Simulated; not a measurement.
# C6H5NO3: geometry at several levels

Wanted for C6H5NO3: geometry at several levels.

Computed with an electronic-structure code (the levels named in each step, unless a step's input says otherwise).

## 1. Starting point

Bond lengths (14 of 15 bonds, heavy atoms first): O1–N2 1.231 Å, N2–O3 1.211 Å, N2–C4 1.421 Å, C4–C5 1.400 Å, C5–C6 1.373 Å, C6–C7 1.394 Å, C7–C8 1.375 Å, C4–C9 1.411 Å, C8–C9 1.401 Å, C9–O10 1.329 Å, C5–H11 1.079 Å, C6–H12 1.078 Å, C7–H13 1.079 Å, C8–H14 1.078 Å. Angles (14 of 22 angles, heavy atoms first): O1–N2–O3 123.1°, O1–N2–C4 118.0°, O3–N2–C4 118.9°, N2–C4–C5 117.9°, N2–C4–C9 121.6°, C5–C4–C9 120.4°, C4–C5–C6 120.5°, C5–C6–C7 119.4°, C6–C7–C8 120.7°, C7–C8–C9 121.2°, C4–C9–C8 117.7°, C4–C9–O10 124.3°, C8–C9–O10 118.0°, C4–C5–H11 117.8°.

Coordinates:

```xyz
15

O     2.3094    0.3773   -0.2308
N     1.5204   -0.5676   -0.2265
O     1.8671   -1.7189   -0.3666
C     0.1399   -0.2827   -0.0459
C    -0.7568   -1.3575   -0.0464
C    -2.1011   -1.1446    0.1315
C    -2.5709    0.1555    0.3148
C    -1.7034    1.2222    0.3141
C    -0.3261    1.0369    0.1327
O     0.4545    2.1119    0.1406
H    -0.3552   -2.3491   -0.1899
H    -2.7880   -1.9754    0.1302
H    -3.6267    0.3281    0.4585
H    -2.0525    2.2329    0.4521
H     1.3914    1.8335    0.0045
```

## 2. A rough first relaxation, PBE-D4/def2-SVP

input.yaml reads:

```yaml
crystal:
  periodic: [false, false, false]
  atoms:
    - { symbol: O, position_ang: [2.30944, 0.37731, -0.23076] }
    - { symbol: "N", position_ang: [1.52043, -0.56758, -0.22652] }
    - { symbol: O, position_ang: [1.86706, -1.71891, -0.3666] }
    - { symbol: C, position_ang: [0.13991, -0.28266, -0.04589] }
    - { symbol: C, position_ang: [-0.75679, -1.35751, -0.04643] }
    - { symbol: C, position_ang: [-2.10108, -1.1446, 0.13153] }
    - { symbol: C, position_ang: [-2.57091, 0.15551, 0.31478] }
    - { symbol: C, position_ang: [-1.70341, 1.2222, 0.31409] }
    - { symbol: C, position_ang: [-0.32615, 1.03692, 0.13268] }
    - { symbol: O, position_ang: [0.45448, 2.11193, 0.14063] }
    - { symbol: H, position_ang: [-0.35519, -2.34913, -0.18987] }
    - { symbol: H, position_ang: [-2.78796, -1.97539, 0.13022] }
    - { symbol: H, position_ang: [-3.62671, 0.32809, 0.45848] }
    - { symbol: H, position_ang: [-2.05247, 2.23287, 0.45211] }
    - { symbol: H, position_ang: [1.39135, 1.83354, 0.00452] }
basis:
  gaussian: { orbitals: def2-SVP }
hamiltonian:
  xc: pbe
  dispersion: d4
relax:
  f_tol: 0.03
  max_steps: 200
```

Run with:

```console
> dft run input.yaml --threads 4 --pin off --max-ram 10240MiB --backend cpu --events-out ev --progress --plain --runs-dir out
```

What it wrote, cut to the lines that bear on the results:

```text
Warning: RAYON_NUM_THREADS=4 ignored (pool sized by the plan → 4); use --threads N
[...]
Functional definition: PBE
[...]
1839 factors; their error is unknown
[...]
mean field -13906.44198701 eV, -511.0523168978 hartree, gradient 3.0e-5 eV, S^2 0.000000; 0 other end points of the search recorded, 0 dependent functions left out
[...]
reference -13906.44201638 eV, -511.0523179772 hartree; 36, 36 occupied and 129, 129 virtual orbitals, 1839 factors
relax step   1: F+E_penalty+E_count = -13906.89104200 eV  Δ(F+E_penalty+E_count) = +0.000e0 eV  max|allowed force component| = 1.385e0 eV/Å  Δτ_max = 0.0000 Å  (36 SCF iters, accepted)
[...]
Atom 7 at    -1.719188     1.248430     0.316544 Å, force    -0.002056     0.001162     0.000236 eV/Å
Atom 8 at    -0.326740     1.057373     0.137092 Å, force     0.004019    -0.000996    -0.000444 eV/Å
Atom 9 at     0.482852     2.111692     0.143185 Å, force    -0.002297     0.001883     0.000360 eV/Å
Atom 10 at    -0.338899    -2.380894    -0.187299 Å, force    -0.000091     0.001261     0.000191 eV/Å
Atom 11 at    -2.822867    -2.003648     0.136147 Å, force     0.000254     0.000621     0.000060 eV/Å
Atom 12 at    -3.670219     0.343597     0.456801 Å, force     0.000281    -0.000105    -0.000065 eV/Å
Atom 13 at    -2.074951     2.279300     0.455463 Å, force     0.000746    -0.000986    -0.000209 eV/Å
Atom 14 at     1.406456     1.720476    -0.001022 Å, force     0.000584    -0.000370    -0.000090 eV/Å
Dipole moment:    -0.659031    -0.011602     0.075164 e Å
```

Run time: 39 s. Hardware: 4 threads of Intel Xeon at 2.50GHz (Skylake/Cascade Lake), shared host; peak memory 0.26 GiB.

Relaxation path:

```
step  energy from step 1 (eV)  largest force component (eV/Å)
   1                   0.0000                          1.3852
   2                  -0.1283                          0.5250
   3                  -0.1527                          0.1935
   4                  -0.1571                          0.1092
   5                  -0.1573                          0.1188
   6                  -0.1586                          0.0477
   7                  -0.1587                          0.0048
```

Step 1 is the start.

Before: Bond lengths (14 of 15 bonds, heavy atoms first): O1–N2 1.231 Å, N2–O3 1.211 Å, N2–C4 1.421 Å, C4–C5 1.400 Å, C5–C6 1.373 Å, C6–C7 1.394 Å, C7–C8 1.375 Å, C4–C9 1.411 Å, C8–C9 1.401 Å, C9–O10 1.329 Å, C5–H11 1.079 Å, C6–H12 1.078 Å, C7–H13 1.079 Å, C8–H14 1.078 Å. Angles (14 of 22 angles, heavy atoms first): O1–N2–O3 123.1°, O1–N2–C4 118.0°, O3–N2–C4 118.9°, N2–C4–C5 117.9°, N2–C4–C9 121.6°, C5–C4–C9 120.4°, C4–C5–C6 120.5°, C5–C6–C7 119.4°, C6–C7–C8 120.7°, C7–C8–C9 121.2°, C4–C9–C8 117.7°, C4–C9–O10 124.3°, C8–C9–O10 118.0°, C4–C5–H11 117.8°.

After: Bond lengths (14 of 15 bonds, heavy atoms first): O1–N2 1.261 Å, N2–O3 1.224 Å, N2–C4 1.451 Å, C4–C5 1.410 Å, C5–C6 1.391 Å, C6–C7 1.414 Å, C7–C8 1.393 Å, C4–C9 1.430 Å, C8–C9 1.417 Å, C9–O10 1.329 Å, C5–H11 1.098 Å, C6–H12 1.099 Å, C7–H13 1.101 Å, C8–H14 1.099 Å. Angles (14 of 22 angles, heavy atoms first): O1–N2–O3 122.7°, O1–N2–C4 117.5°, O3–N2–C4 119.8°, N2–C4–C5 118.3°, N2–C4–C9 120.1°, C5–C4–C9 121.6°, C4–C5–C6 119.8°, C5–C6–C7 119.4°, C6–C7–C8 121.2°, C7–C8–C9 120.8°, C4–C9–C8 117.2°, C4–C9–O10 123.3°, C8–C9–O10 119.4°, C4–C5–H11 117.7°.

## 3. Relaxation, HF/STO-3G

input.yaml reads:

```yaml
crystal:
  periodic: [false, false, false]
  atoms:
    - { symbol: O, position_ang: [2.33017509, 0.43564832, -0.2298354] }
    - { symbol: "N", position_ang: [1.54573903, -0.55162899, -0.23215033] }
    - { symbol: O, position_ang: [1.9327219, -1.7027654, -0.38558024] }
    - { symbol: C, position_ang: [0.13216323, -0.28530518, -0.04326385] }
    - { symbol: C, position_ang: [-0.75993107, -1.37679493, -0.04337302] }
    - { symbol: C, position_ang: [-2.12186175, -1.15705985, 0.13521022] }
    - { symbol: C, position_ang: [-2.59345024, 0.1641715, 0.31505201] }
    - { symbol: C, position_ang: [-1.71918824, 1.24842953, 0.31654367] }
    - { symbol: C, position_ang: [-0.32674034, 1.05737287, 0.13709183] }
    - { symbol: O, position_ang: [0.48285196, 2.111692, 0.14318536] }
    - { symbol: H, position_ang: [-0.33889876, -2.38089402, -0.18729941] }
    - { symbol: H, position_ang: [-2.82286735, -2.0036484, 0.13614709] }
    - { symbol: H, position_ang: [-3.67021872, 0.3435968, 0.45680085] }
    - { symbol: H, position_ang: [-2.07495051, 2.2792999, 0.45546315] }
    - { symbol: H, position_ang: [1.40645578, 1.72047585, -0.00102192] }
basis:
  gaussian: { orbitals: STO-3G }
hamiltonian:
  xc: hf
relax:
  f_tol: 0.004
  max_steps: 150
```

Run with:

```console
> dft run input.yaml --threads 4 --pin off --max-ram 10240MiB --backend cpu --events-out ev --progress --plain --runs-dir out
```

What it wrote:

```text
Warning: RAYON_NUM_THREADS=4 ignored (pool sized by the plan → 4); use --threads N
The last accepted step is kept in <dir> (removed where the run ends without a failure and the disk answers)
Engine: dft, x86_64-unknown-linux-gnu
Functional definition: HF
  exchange = exact_x
  correlation = 0
876 factors; integrals over basis functions are off by at most 1.5e-5 eV
mean field evaluation 1: about -13663.0167 eV, gradient 5.5e1 eV
mean field evaluation 2: about -13663.3812 eV, gradient 5.5e1 eV
mean field evaluation 4: about -13672.0242 eV, gradient 4.3e0 eV
mean field evaluation 8: about -13672.1156 eV, gradient 3.0e-1 eV
mean field -13672.11609283 eV, -502.4409991184 hartree, gradient 2.2e-5 eV, S^2 0.000000; 0 other end points of the search recorded, 0 dependent functions left out
the calculation of the forces begins
reference -13672.11609283 eV, -502.4409991184 hartree; 36, 36 occupied and 19, 19 virtual orbitals, 876 factors
relax step   1: F+E_penalty+E_count = -13672.11609283 eV  Δ(F+E_penalty+E_count) = +0.000e0 eV  max|allowed force component| = 4.201e0 eV/Å  Δτ_max = 0.0000 Å  (35 SCF iters, accepted)
these checks for a lower state are left out or cut short: starts, cluster_reference, orbital_swaps, neighbouring_geometries, increment
876 factors; integrals over basis functions are off by at most 1.6e-5 eV
mean field evaluation 16: about -13672.4454 eV, gradient 5.1e-4 eV
mean field -13672.44541805 eV, -502.4531015968 hartree, gradient 2.1e-5 eV, S^2 0.000000; 0 other end points of the search recorded, 0 dependent functions left out
the calculation of the forces begins
reference -13672.44541805 eV, -502.4531015968 hartree; 36, 36 occupied and 19, 19 virtual orbitals, 876 factors
relax step   2: F+E_penalty+E_count = -13672.44541805 eV  Δ(F+E_penalty+E_count) = -3.293e-1 eV  max|allowed force component| = 6.312e-1 eV/Å  Δτ_max = 0.0512 Å  (33 SCF iters, accepted)
these checks for a lower state are left out or cut short: starts, cluster_reference, orbital_swaps, neighbouring_geometries, increment
876 factors; integrals over basis functions are off by at most 1.6e-5 eV
mean field -13672.45690509 eV, -502.4535237379 hartree, gradient 1.6e-5 eV, S^2 0.000000; 0 other end points of the search recorded, 0 dependent functions left out
the calculation of the forces begins
reference -13672.45690509 eV, -502.4535237379 hartree; 36, 36 occupied and 19, 19 virtual orbitals, 876 factors
relax step   3: F+E_penalty+E_count = -13672.45690509 eV  Δ(F+E_penalty+E_count) = -1.149e-2 eV  max|allowed force component| = 1.667e-1 eV/Å  Δτ_max = 0.0161 Å  (34 SCF iters, accepted)
these checks for a lower state are left out or cut short: starts, cluster_reference, orbital_swaps, neighbouring_geometries, increment
876 factors; integrals over basis functions are off by at most 1.6e-5 eV
mean field evaluation 32: about -13672.4585 eV, gradient 1.6e-5 eV
mean field -13672.45851789 eV, -502.4535830073 hartree, gradient 1.6e-5 eV, S^2 0.000000; 0 other end points of the search recorded, 0 dependent functions left out
the calculation of the forces begins
reference -13672.45851789 eV, -502.4535830073 hartree; 36, 36 occupied and 19, 19 virtual orbitals, 876 factors
relax step   4: F+E_penalty+E_count = -13672.45851789 eV  Δ(F+E_penalty+E_count) = -1.613e-3 eV  max|allowed force component| = 7.035e-2 eV/Å  Δτ_max = 0.0101 Å  (35 SCF iters, accepted)
these checks for a lower state are left out or cut short: starts, cluster_reference, orbital_swaps, neighbouring_geometries, increment
876 factors; integrals over basis functions are off by at most 1.6e-5 eV
mean field -13672.45894198 eV, -502.4535985922 hartree, gradient 1.8e-5 eV, S^2 0.000000; 0 other end points of the search recorded, 0 dependent functions left out
the calculation of the forces begins
reference -13672.45894198 eV, -502.4535985922 hartree; 36, 36 occupied and 19, 19 virtual orbitals, 876 factors
relax step   5: F+E_penalty+E_count = -13672.45894198 eV  Δ(F+E_penalty+E_count) = -4.241e-4 eV  max|allowed force component| = 7.540e-2 eV/Å  Δτ_max = 0.0130 Å  (34 SCF iters, accepted)
these checks for a lower state are left out or cut short: starts, cluster_reference, orbital_swaps, neighbouring_geometries, increment
876 factors; integrals over basis functions are off by at most 1.6e-5 eV
mean field -13672.45906677 eV, -502.4536031783 hartree, gradient 1.6e-5 eV, S^2 0.000000; 0 other end points of the search recorded, 0 dependent functions left out
the calculation of the forces begins
reference -13672.45906677 eV, -502.4536031783 hartree; 36, 36 occupied and 19, 19 virtual orbitals, 876 factors
relax step   6: F+E_penalty+E_count = -13672.45906677 eV  Δ(F+E_penalty+E_count) = -1.248e-4 eV  max|allowed force component| = 1.576e-2 eV/Å  Δτ_max = 0.0022 Å  (35 SCF iters, accepted)
these checks for a lower state are left out or cut short: starts, cluster_reference, orbital_swaps, neighbouring_geometries, increment
876 factors; integrals over basis functions are off by at most 1.6e-5 eV
mean field -13672.45907628 eV, -502.4536035277 hartree, gradient 1.6e-5 eV, S^2 0.000000; 0 other end points of the search recorded, 0 dependent functions left out
the calculation of the forces begins
reference -13672.45907628 eV, -502.4536035277 hartree; 36, 36 occupied and 19, 19 virtual orbitals, 876 factors
relax step   7: F+E_penalty+E_count = -13672.45907628 eV  Δ(F+E_penalty+E_count) = -9.508e-6 eV  max|allowed force component| = 4.146e-3 eV/Å  Δτ_max = 0.0007 Å  (34 SCF iters, accepted)
these checks for a lower state are left out or cut short: starts, cluster_reference, orbital_swaps, neighbouring_geometries, increment
876 factors; integrals over basis functions are off by at most 1.6e-5 eV
mean field -13672.45907621 eV, -502.4536035251 hartree, gradient 1.6e-5 eV, S^2 0.000000; 0 other end points of the search recorded, 0 dependent functions left out
the calculation of the forces begins
reference -13672.45907621 eV, -502.4536035251 hartree; 36, 36 occupied and 19, 19 virtual orbitals, 876 factors
relax step   8: F+E_penalty+E_count = -13672.45907621 eV  Δ(F+E_penalty+E_count) = +7.222e-8 eV  max|allowed force component| = 7.078e-3 eV/Å  Δτ_max = 0.0002 Å  (34 SCF iters, rejected (line search))
these checks for a lower state are left out or cut short: starts, cluster_reference, orbital_swaps, neighbouring_geometries, increment
876 factors; integrals over basis functions are off by at most 1.6e-5 eV
mean field evaluation 64: about -13672.4582 eV, gradient 4.7e-1 eV
mean field -13672.45907676 eV, -502.4536035452 hartree, gradient 1.6e-5 eV, S^2 0.000000; 0 other end points of the search recorded, 0 dependent functions left out
the calculation of the forces begins
reference -13672.45907676 eV, -502.4536035452 hartree; 36, 36 occupied and 19, 19 virtual orbitals, 876 factors
relax step   9: F+E_penalty+E_count = -13672.45907676 eV  Δ(F+E_penalty+E_count) = -4.747e-7 eV  max|allowed force component| = 5.545e-4 eV/Å  Δτ_max = 0.0001 Å  (33 SCF iters, accepted)
876 factors; integrals over basis functions are off by at most 1.6e-5 eV
mean field -13672.45907676 eV, -502.4536035452 hartree, gradient 1.6e-5 eV, S^2 0.000000; 1 other end points of the search recorded, 0 dependent functions left out
the calculation of the forces begins
reference -13672.45907676 eV, -502.4536035452 hartree; 36, 36 occupied and 19, 19 virtual orbitals, 876 factors
Total energy: -13672.45907676 eV, -502.4536035452 hartree
Atom 0 at     2.363314     0.499102    -0.227405 Å, force     0.000087    -0.000151    -0.000030 eV/Å
Atom 1 at     1.553480    -0.528463    -0.230905 Å, force    -0.000131    -0.000172     0.000057 eV/Å
Atom 2 at     1.967677    -1.712009    -0.390969 Å, force    -0.000206     0.000360     0.000046 eV/Å
Atom 3 at     0.094160    -0.285318    -0.038828 Å, force     0.000304     0.000514    -0.000034 eV/Å
Atom 4 at    -0.783112    -1.372076    -0.040153 Å, force    -0.000523    -0.000195     0.000014 eV/Å
Atom 5 at    -2.125529    -1.148870     0.136466 Å, force     0.000256    -0.000030    -0.000033 eV/Å
Atom 6 at    -2.587260     0.164071     0.314303 Å, force     0.000391     0.000316     0.000013 eV/Å
Atom 7 at    -1.725813     1.233505     0.315823 Å, force    -0.000300    -0.000193    -0.000002 eV/Å
Atom 8 at    -0.340536     1.035152     0.136588 Å, force     0.000554    -0.000312    -0.000114 eV/Å
Atom 9 at     0.509578     2.102613     0.139223 Å, force    -0.000550     0.000062     0.000050 eV/Å
Atom 10 at    -0.380520    -2.368721    -0.181184 Å, force     0.000150     0.000046    -0.000014 eV/Å
Atom 11 at    -2.822475    -1.974886     0.138940 Å, force    -0.000100    -0.000043     0.000038 eV/Å
Atom 12 at    -3.648705     0.337008     0.453622 Å, force    -0.000020     0.000086    -0.000008 eV/Å
Atom 13 at    -2.084140     2.244202     0.453047 Å, force    -0.000126    -0.000130     0.000027 eV/Å
Atom 14 at     1.411881     1.677279    -0.005597 Å, force     0.000214    -0.000157    -0.000011 eV/Å
Dipole moment:    -0.569372    -0.205592     0.046474 e Å
```

Wall time 23 s (4 threads of Intel Xeon at 2.50GHz (Skylake/Cascade Lake), shared host); peak memory 0.15 GiB.

The steps of the relaxation:

| step | energy from step 1 (eV) | largest force component (eV/Å) |
| --- | --- | --- |
| 1 | 0.0000 | 4.2010 |
| 2 | -0.3293 | 0.6312 |
| 3 | -0.3408 | 0.1667 |
| 4 | -0.3424 | 0.0704 |
| 5 | -0.3428 | 0.0754 |
| 6 | -0.3430 | 0.0158 |
| 7 | -0.3430 | 0.0041 |
| 8 | -0.3430 | 0.0071 |
| 9 | -0.3430 | 0.0006 |

Step 1 is the start. Step 8 was tried and not accepted.

Before: Bond lengths (14 of 15 bonds, heavy atoms first): O1–N2 1.261 Å, N2–O3 1.224 Å, N2–C4 1.451 Å, C4–C5 1.410 Å, C5–C6 1.391 Å, C6–C7 1.414 Å, C7–C8 1.393 Å, C4–C9 1.430 Å, C8–C9 1.417 Å, C9–O10 1.329 Å, C5–H11 1.098 Å, C6–H12 1.099 Å, C7–H13 1.101 Å, C8–H14 1.099 Å. Angles (14 of 22 angles, heavy atoms first): O1–N2–O3 122.7°, O1–N2–C4 117.5°, O3–N2–C4 119.8°, N2–C4–C5 118.3°, N2–C4–C9 120.1°, C5–C4–C9 121.6°, C4–C5–C6 119.8°, C5–C6–C7 119.4°, C6–C7–C8 121.2°, C7–C8–C9 120.8°, C4–C9–C8 117.2°, C4–C9–O10 123.3°, C8–C9–O10 119.4°, C4–C5–H11 117.7°.

After: Bond lengths (14 of 15 bonds, heavy atoms first): O1–N2 1.308 Å, N2–O3 1.264 Å, N2–C4 1.492 Å, C4–C5 1.397 Å, C5–C6 1.372 Å, C6–C7 1.403 Å, C7–C8 1.373 Å, C4–C9 1.401 Å, C8–C9 1.411 Å, C9–O10 1.365 Å, C5–H11 1.084 Å, C6–H12 1.081 Å, C7–H13 1.084 Å, C8–H14 1.081 Å. Angles (14 of 22 angles, heavy atoms first): O1–N2–O3 122.2°, O1–N2–C4 118.5°, O3–N2–C4 119.3°, N2–C4–C5 119.2°, N2–C4–C9 118.2°, C5–C4–C9 122.6°, C4–C5–C6 119.2°, C5–C6–C7 119.4°, C6–C7–C8 121.5°, C7–C8–C9 120.4°, C4–C9–C8 116.9°, C4–C9–O10 123.0°, C8–C9–O10 120.1°, C4–C5–H11 118.8°.

(Part 1 of 3 ends here.)
